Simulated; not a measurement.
# PtS2 (fluorite type): Wannier functions and tight-binding models

Aim: build maximally localised Wannier functions for PtS2 (fluorite type) from several sets of trial orbitals, and check spreads and centres, and how well the models interpolate the bands. The runs, in order: PBE, anion s p, 6×6×6; PBE, anion s p, 4×4×4; PBE, anion p, 6×6×6; PBE, metal d and anion p, 6×6×6; PBE, metal d and anion p, disentangled, 6×6×6; PBE, metal d, 6×6×6; r2SCAN, anion s p, 6×6×6; r2SCAN, anion p, 6×6×6; r2SCAN, metal d and anion p, 6×6×6 (level, trial orbitals, Wannier mesh).

Program: an electronic-structure code. Level of theory: plane waves, PAW. These are calculated values, not measurements.

1 further run of the same task is left out (it didn't finish). Runs told in other sessions of the task aren't counted.

### Step 1. The starting structure

The structure is cubic, space group Fm-3m (No. 225). The conventional cell has a = 5.952 Å, b = 5.952 Å, c = 5.952 Å, α = 90.00°, β = 90.00°, γ = 90.00°. Pt (site symmetry m-3m) has 8 S at 2.58 Å in its first shell of neighbours. S (site symmetry -43m) has 4 Pt at 2.58 Å in its first shell of neighbours.

As a file:

```
Pt S
1.0
     0.00000    2.97579    2.97579
     2.97579    0.00000    2.97579
     2.97579    2.97579    0.00000
Pt S
1 2
Direct
  0.00000 0.00000 0.00000
  0.25000 0.25000 0.25000
  0.75000 0.75000 0.75000
```

Cell and atoms come from an earlier r2SCAN relaxation. No run includes spin-orbit coupling, which matters for Pt.

### Step 2. PBE, anion s p, 6×6×6

input.yaml

```yaml
crystal:
  lattice:
    - [0.0, 2.9757935506, 2.9757935506]
    - [2.9757935506, 0.0, 2.9757935506]
    - [2.9757935506, 2.9757935506, 0.0]
  atoms:
    - { symbol: Pt, position: [0.0, 0.0, 0.0] }
    - { symbol: S, position: [0.25, 0.25, 0.25] }
    - { symbol: S, position: [0.75, 0.75, 0.75] }
kpoints:
  mp_grid: { grid: [6, 6, 6] }
  band_path:
    path:
      - [[0.0, 0.0, 0.0], [0.5, -2.140341704783e-35, 0.5], [0.625, 0.25, 0.625]]
      - [[0.375, 0.375, 0.75], [0.0, 0.0, 0.0], [0.5, 0.5, 0.5], [0.5, 0.25, 0.75], [0.5, -2.140341704783e-35, 0.5]]
    npoints: 10
hamiltonian:
  xc: pbe
scf:
  occupations: { method: fermi_dirac, width: 0.02 }
  n_extra_bands: 6
output:
  forces: false
  stress: false
  eigenvalues: true
  wannier:
    kmesh: [6, 6, 6]
    projections: [{ species: S, l: s, shell: 3 }, { species: S, l: p, shell: 3 }]
    minimise: true
    write_hr: true
    conv_tol: 1.0e-08
    max_iter: 3000
  write_density: true
  write_potential: true
  elf: true
  volumetric_format: npy
```

The run is started by

```console
$ dft run input.yaml --threads 4 --pin off --max-ram 3686MiB --backend cpu --events-out ev --progress --plain --runs-dir out
```

The log of the run:

```text
Warning: RAYON_NUM_THREADS=4 ignored (pool sized by the plan → 4); use --threads N
scf.n_extra_bands = 6 over 15 filled bands (N_el = 30.0): the run solves 21 bands
Engine: dft, aarch64-unknown-linux-gnu
Pseudopotentials: kind: paw
Pseudopotential: Pt, paw, valence charge 18, recommended cutoff 420 eV (normal), Pt.paw
Pseudopotential: S, paw, valence charge 6, recommended cutoff 420 eV (normal), S.paw
Functional definition: PBE
  parameter kappa = 0.804
  parameter beta = 0.06672455060314922
  exchange = pbe_x(kappa = kappa, mu = beta*pi^2/3)
  correlation = pbe_c(beta = beta)
Crystal: 3 atoms, lattice volume = 52.703 Å³
Basis set: ecut = 420 eV, 965 PW (Γ)
Bands: 21, of which v1, the nominal top of the filled ones, is band 15 counted from 1 (14 counted from 0)
Symmetry: 48 space group operations
Space group: Fm-3m (ITA 225), of the structure as read, at distance tolerance 3.7e-5 Å
k-points: 16 of 216
Non-local potential: Pt, projectors of the file, l = 0: 3, l = 1: 2, l = 2: 2, l = 3: 1
Non-local potential: S, projectors of the file, l = 0: 2, l = 1: 2, l = 2: 2
PAW form: soft (Blöchl's): semilocal exchange-correlation on the pseudo side does not see the compensation charge
PAW one-centre angular grid: Pt, 590 points (default); XC on 64 Gauss nodes
PAW one-centre angular grid: S, 110 points (default); XC on 64 Gauss nodes
Initial density: superposition of atomic densities (neutral atoms: chi_scale 0, normalization atom), corrected by the library's trained network
Initial wavefunctions: pseudopotential atomic-orbital guess
Functional: x = pbe(κ = 0.804, μ = 0.2195149727645171), c = pbe(β = 0.06672455060314922)
SCF iter   1: F=—  HF=-14326.384554 eV  |F-HF|=—  |Δ(HF+E_count)|=         —  Δρ=7.72e-3  dr2=1.98e-2  ethr=1.77e-3  ⟨swp⟩=6.1  Hψ=1703  notcnv=0  defer=1
preconditioner: auto → LDOS  [insulator: Δε(μ)=0.245 eV  Ē_g=10.440 eV  σ=0.020 eV  W_gap=0.76  n_scr=14 (ndim 8)  ℏωp=24.0 eV  f_vac=0.032  D(μ)=1.58/eV (n_scr^D=14)  ε∞_Penn≈6.3  β→1.0]
SCF iter   2: F=—  HF=-14326.382413 eV  |F-HF|=—  |Δ(HF+E_count)|=   2.14e-3  Δρ=2.38e-3  dr2=2.84e-3  ethr=6.61e-5  ⟨swp⟩=2.1  Hψ=702  notcnv=0  defer=7
SCF iter   3: F=—  HF=-14326.381785 eV  |F-HF|=—  |Δ(HF+E_count)|=   6.28e-4  Δρ=5.35e-4  dr2=1.65e-4  ethr=9.45e-6  ⟨swp⟩=2.0  Hψ=639  notcnv=0  defer=7
SCF iter   4: F=—  HF=-14326.381752 eV  |F-HF|=—  |Δ(HF+E_count)|=   3.34e-5  Δρ=7.19e-5  dr2=2.96e-6  ethr=5.49e-7  ⟨swp⟩=2.4  Hψ=474  notcnv=0  defer=7
SCF iter   5: F=—  HF=-14326.381754 eV  |F-HF|=—  |Δ(HF+E_count)|=   2.58e-6  Δρ=4.42e-6  dr2=1.11e-8  ethr=9.86e-9  ⟨swp⟩=2.3  Hψ=509  notcnv=0  defer=7
SCF iter   6: F=-14326.381754 eV  HF=-14326.381754 eV  |F-HF|=2.91e-11  |Δ(HF+E_count)|=   1.45e-8  Δρ=5.64e-7  dr2=7.92e-11  ethr=3.71e-11  ⟨swp⟩=2.9  Hψ=1050  notcnv=0
SCF 1 converged in 6 iterations: F = -14326.381754 eV  dr2 = 7.92e-11
NSCF: frozen V_eff on 62 k-points
NSCF: frozen V_eff on 19 k-points
the Wannier pass solved 19 of the 216 points of its mesh, and has the states at the others by symmetry: states obtained by the crystal's operations at points that were solved too leave a residual of 4.96e-13 eV (read by the count's bands and the next), within 4.17e-6 eV
NSCF: frozen V_eff on 19 k-points
the Wannier pass solved 19 of the 216 points of its mesh, and has the states at the others by symmetry: states obtained by the crystal's operations at points that were solved too leave a residual of 6.79e-13 eV (read by the count's bands and the next), within 4.17e-6 eV
SCF converged after 6 iterations
Free energy (F): -14326.381754 eV
Harris-Foulkes:  -14326.381754 eV  (|F-HF|=2.91e-11)
Internal energy: -14326.379507 eV  (E = F + TS)
E sigma→0 (E₀):  -14326.380631 eV
Entropy (-TS):   -0.002247 eV (-0.749 meV/atom)
Fermi energy:    12.521701 eV
--- Per-component energies (eV) ---
  E_band       = -282.937057
  E_kinetic    = 845.815116
  E_local      = -2610.294249  (includes V_loc(G=0)·N_el)
  E_nonlocal   = 258.717646
  E_hartree    = 997.753303
  E_xc         = -454.080860
  E_vxc        = -475.260869  (∫ρ·V_xc dr)
  E_paw        = -10653.884103  (= ΣΔE_a)
  E_vpaw       = -297.421783  (= ΣTr[D̂ρ^β])
  E_aug_tail   = 0.000207  (compensation charges beyond the density's cutoff)
  E_ewald      = -2710.406567
  E_smearing   = -0.002247  (= −TS)
  E_closure    = 0.000000  (closes the sum)
  Σ components = -14326.381754   (vs F -14326.381754, Δ=0.00e0)
--- Band table (eV; the first three rows and the last of 16) ---
  k-point 0: bands = ["-87.1469", "-41.3522", "-41.3522", "-41.3522", "-3.6904", "0.8208", "5.2001", "5.2001", "5.2001", "8.3611", "8.3611", "10.9789", "10.9789", "10.9789", "12.9152", "12.9152", "12.9152", "15.4138", "16.0685", "16.0685", "16.0685"]
  k-point 1: bands = ["-87.1469", "-41.3529", "-41.3523", "-41.3523", "-3.4264", "0.2982", "5.3674", "5.3674", "6.0239", "8.1752", "8.1752", "9.5186", "10.6711", "10.6711", "12.1458", "12.7727", "12.7727", "15.8232", "16.9106", "16.9106", "17.7091"]
  k-point 2: bands = ["-87.1469", "-41.3543", "-41.3526", "-41.3526", "-2.7142", "-0.6616", "5.7329", "5.7329", "7.5392", "7.6456", "8.0454", "8.0454", "9.6460", "9.6460", "10.9878", "12.8645", "12.8645", "16.6158", "18.7355", "18.7355", "19.4760"]
  k-point 15: bands = ["-87.1469", "-41.3546", "-41.3537", "-41.3533", "-1.6410", "-1.2208", "4.2519", "5.6055", "6.9165", "7.3862", "7.5222", "8.7490", "9.3292", "10.5075", "12.1396", "12.3014", "13.9931", "15.4789", "18.7841", "19.9380", "21.2326"]
Wannier search: line search 1 of at most 3000: gauge-dependent spread (as the search counts it) 3.9638675 Å², largest recent change 3.4e-1 Å² and fall left 4.3e-4 Å² against conv_tol 1.0e-8 Å², 0 stops escaped
```

It took 2.5 s on 4 threads of Arm Neoverse V1, shared host; peak memory 0.42 GiB.

wannier.win names the bands that the functions span: 5-6, combinations of 7-17 (counted from 1; 15 are filled by count, though the bands overlap). Combinations are drawn from entangled bands, so such a model needn't follow any one band.

The head of wannier.spreads.toml:

```toml
omega_i_ang2 = 16.146431081802234
omega_d_ang2 = 0.026952653391908984
omega_od_ang2 = 1.868881398423279
omega_total_ang2 = 18.042265133617423
least_projectability = 0.8126591837787692
b_vectors_match_mmn = true
n_iter = 26
converged = true
rejected_fitted_steps = 0
```

The functions (centres in Å, on-site energies from the highest level of the last filled band):

```csv
n,x,y,z,spread (Å²),on-site (eV),nearest atoms,distance (Å)
1,1.798,1.798,1.178,2.255,-6.881,S2,0.54
2,4.154,4.773,4.154,2.255,-6.881,S3,0.54
3,1.178,1.798,1.798,2.255,-6.881,S2,0.54
4,1.178,1.178,1.178,2.255,-6.881,S2,0.54
5,1.798,1.178,1.798,2.255,-6.881,S2,0.54
6,4.773,4.773,4.773,2.255,-6.881,S3,0.54
7,4.773,4.154,4.154,2.255,-6.881,S3,0.54
8,4.154,4.154,4.773,2.255,-6.881,S3,0.54
```

The largest hoppings ⟨m, 0|H|n, R⟩, one of each Hermitian pair (signs follow the phases of the functions):

| m | n | R | distance (Å) | t (eV) |
| --- | --- | --- | --- | --- |
| 3 | 5 | 0 0 0 | 0.88 | 2.456 |
| 2 | 6 | 0 0 0 | 0.88 | -2.456 |
| 1 | 3 | 0 0 0 | 0.88 | -2.456 |
| 1 | 5 | 0 0 0 | 0.88 | 2.456 |
| 2 | 7 | 0 0 0 | 0.88 | -2.456 |
| 6 | 7 | 0 0 0 | 0.88 | -2.456 |
| 2 | 8 | 0 0 0 | 0.88 | 2.456 |
| 6 | 8 | 0 0 0 | 0.88 | 2.456 |
| 3 | 4 | 0 0 0 | 0.88 | 2.456 |
| 4 | 5 | 0 0 0 | 0.88 | -2.456 |
| 7 | 8 | 0 0 0 | 0.88 | 2.456 |
| 1 | 4 | 0 0 0 | 0.88 | 2.456 |
| 2 | 1 | 1 0 0 | 2.36 | -0.964 |
| 6 | 5 | 1 0 1 | 2.36 | 0.964 |

Interpolated bands at the corners of the path, eV from the highest level of the last filled band:

```csv
point,e1,e2,e3,e4,e5,e6,e7,e8
Γ,-16.61,-12.09,-7.04,-7.04,-7.04,-1.94,-1.94,-1.94
X,-14.74,-13.89,-9.02,-6.38,-6.38,-0.35,0.33,0.33
U,-14.52,-14.24,-8.58,-7.15,-6.35,-1.26,-1.22,-0.06
K,-14.52,-14.24,-8.58,-7.15,-6.35,-1.26,-1.22,-0.06
Γ,-16.61,-12.09,-7.04,-7.04,-7.04,-1.94,-1.94,-1.94
L,-14.87,-14.38,-6.11,-5.51,-5.51,-4.35,-4.35,-4.22
W,-14.37,-14.37,-8.43,-7.61,-4.36,-4.36,-0.75,0.81
X,-14.74,-13.89,-9.02,-6.38,-6.38,-0.35,0.33,0.33
```

Along the path each interpolated band stays within 0.02, 0.02, 0.68, 0.72, 0.85, 1.75, 1.49, 1.49 eV of the nearest computed level, from the lowest band up.

Misses of an eV or more mean that the model does not follow those bands.

The maps below are laid out on this run's own conventional cell (a, b, c = 5.952, 5.952, 5.952 Å).

Density in a lattice plane of the grid's cell (edges 5.95 and 5.95 Å, at 0.250 of the third edge), which holds S.

Values in e/Å³, 12 rows by 12 columns:
```
0.14 0.20 0.38 0.51 0.38 0.20 0.14 0.20 0.38 0.51 0.38 0.20
0.16 0.38 0.97 1.03 0.97 0.38 0.16 0.38 0.97 1.03 0.97 0.38
0.18 0.51 1.03 0.03 1.03 0.51 0.18 0.51 1.03 0.03 1.03 0.51
0.16 0.38 0.97 1.03 0.97 0.38 0.16 0.38 0.97 1.03 0.97 0.38
0.14 0.20 0.38 0.51 0.38 0.20 0.14 0.20 0.38 0.51 0.38 0.20
0.14 0.14 0.16 0.18 0.16 0.14 0.14 0.14 0.16 0.18 0.16 0.14
0.14 0.20 0.38 0.51 0.38 0.20 0.14 0.20 0.38 0.51 0.38 0.20
0.16 0.38 0.97 1.03 0.97 0.38 0.16 0.38 0.97 1.03 0.97 0.38
0.18 0.51 1.03 0.03 1.03 0.51 0.18 0.51 1.03 0.03 1.03 0.51
0.16 0.38 0.97 1.03 0.97 0.38 0.16 0.38 0.97 1.03 0.97 0.38
0.14 0.20 0.38 0.51 0.38 0.20 0.14 0.20 0.38 0.51 0.38 0.20
0.14 0.14 0.16 0.18 0.16 0.14 0.14 0.14 0.16 0.18 0.16 0.14
```
Columns run along the first of these edges and rows up along the second, over one cell in 12 and 12 even steps from the bottom left corner. Atoms in the plane (fractional): S at (0.25, 0.25), S at (0.75, 0.75), S at (0.25, 0.75), S at (0.75, 0.25).

ELF in the same plane.

Ten even steps from ' ' (0.01) to '@' (0.83):
```
::::::----======----::::::::::----======----::::
..::==**%%@@@@@@%%**==::..::==**%%@@@@@@%%**==::
..--**@@@@@@%%@@@@@@**--..--**@@@@@@%%@@@@@@**--
..--##@@%%++::++%%@@##--..--##@@%%++::++%%@@##--
..--%%@@##..  ..##@@%%--..--%%@@##..  ..##@@%%--
..--##@@%%++::++%%@@##--..--##@@%%++::++%%@@##--
..--**@@@@@@%%@@@@@@**--..--**@@@@@@%%@@@@@@**--
..::==**%%@@@@@@%%**==::..::==**%%@@@@@@%%**==::
::::::----======----::::::::::----======----::::
::::..................::::::..................::
::::::----======----::::::::::----======----::::
..::==**%%@@@@@@%%**==::..::==**%%@@@@@@%%**==::
..--**@@@@@@%%@@@@@@**--..--**@@@@@@%%@@@@@@**--
..--##@@%%++::++%%@@##--..--##@@%%++::++%%@@##--
..--%%@@##..  ..##@@%%--..--%%@@##..  ..##@@%%--
..--##@@%%++::++%%@@##--..--##@@%%++::++%%@@##--
..--**@@@@@@%%@@@@@@**--..--**@@@@@@%%@@@@@@**--
..::==**%%@@@@@@%%**==::..::==**%%@@@@@@%%**==::
::::::----======----::::::::::----======----::::
::::..................::::::..................::
```
Columns run along the first of these edges and rows up along the second, over one cell in 24 and 20 even steps from the bottom left corner. Atoms in the plane (fractional): S at (0.25, 0.25), S at (0.75, 0.75), S at (0.25, 0.75), S at (0.75, 0.25).

Both are smooth fields of the valence electrons: close to the nuclei they are not physical.

Maxima of ELF outside the ion cores: 0.88 in the shell around S, 0.8 Å from S.

### Step 3. PBE, anion s p, 4×4×4

input.yaml: that of step 2 with these lines changed.

```diff
@@ -26,3 +26,3 @@
   wannier:
-    kmesh: [6, 6, 6]
+    kmesh: [4, 4, 4]
     projections: [{ species: S, l: s, shell: 3 }, { species: S, l: p, shell: 3 }]
@@ -32,5 +32 @@
     max_iter: 3000
-  write_density: true
-  write_potential: true
-  elf: true
-  volumetric_format: npy
```

The run is started by

```console
$ dft run input.yaml --threads 4 --pin off --max-ram 3686MiB --backend cpu --events-out ev --progress --plain --runs-dir out
```

The log of the run (excerpt; [...] marks lines left out):

```text
Warning: RAYON_NUM_THREADS=4 ignored (pool sized by the plan → 4); use --threads N
scf.n_extra_bands = 6 over 15 filled bands (N_el = 30.0): the run solves 21 bands
[...]
[... 4 set-up lines as earlier in the session ...]
[...]
Crystal: 3 atoms, lattice volume = 52.703 Å³
[...]
SCF converged after 6 iterations
Free energy (F): -14326.381754 eV
[...]
E sigma→0 (E₀):  -14326.380631 eV
Entropy (-TS):   -0.002247 eV (-0.749 meV/atom)
Fermi energy:    12.521701 eV
[...]
--- Band table (eV; the first three rows and the last of 16) ---
[... band rows left out ...]
[...]
Wannier search: line search 1 of at most 3000: gauge-dependent spread (as the search counts it) 3.8826244 Å², largest recent change 2.6e-1 Å² and fall left 5.2e-4 Å² against conv_tol 1.0e-8 Å², 0 stops escaped
```

It took 1.6 s on 4 threads of Arm Neoverse V1, shared host; peak memory 0.31 GiB.

wannier.win names the bands that the functions span: 5-6, combinations of 7-17 (counted from 1; 15 are filled by count, though the bands overlap). Combinations are drawn from entangled bands, so such a model needn't follow any one band.

The head of wannier.spreads.toml:

```toml
omega_i_ang2 = 13.189501976305422
omega_d_ang2 = 0.02565905160300254
omega_od_ang2 = 1.9285286574887308
omega_total_ang2 = 15.143689685397156
least_projectability = 0.8126591838164084
b_vectors_match_mmn = true
n_iter = 33
converged = true
rejected_fitted_steps = 2
```

The functions (centres in Å, on-site energies from the highest level of the last filled band):

| n | x | y | z | spread (Å²) | on-site (eV) | nearest atoms | distance (Å) |
| --- | --- | --- | --- | --- | --- | --- | --- |
| 1 | 1.175 | 1.175 | 1.175 | 1.893 | -6.897 | S2 | 0.54 |
| 2 | 4.776 | 4.151 | 4.151 | 1.893 | -6.897 | S3 | 0.54 |
| 3 | 1.801 | 1.175 | 1.801 | 1.893 | -6.897 | S2 | 0.54 |
| 4 | 1.801 | 1.801 | 1.175 | 1.893 | -6.897 | S2 | 0.54 |
| 5 | 1.175 | 1.801 | 1.801 | 1.893 | -6.897 | S2 | 0.54 |
| 6 | 4.776 | 4.776 | 4.776 | 1.893 | -6.897 | S3 | 0.54 |
| 7 | 4.151 | 4.151 | 4.776 | 1.893 | -6.897 | S3 | 0.54 |
| 8 | 4.151 | 4.776 | 4.151 | 1.893 | -6.897 | S3 | 0.54 |

Along the path each interpolated band stays within 0.01, 0.02, 0.68, 0.92, 0.92, 1.44, 1.43, 1.43 eV of the nearest computed level, from the lowest band up.

Misses of an eV or more mean that the model does not follow those bands.

(Continued in part 2 of 4.)
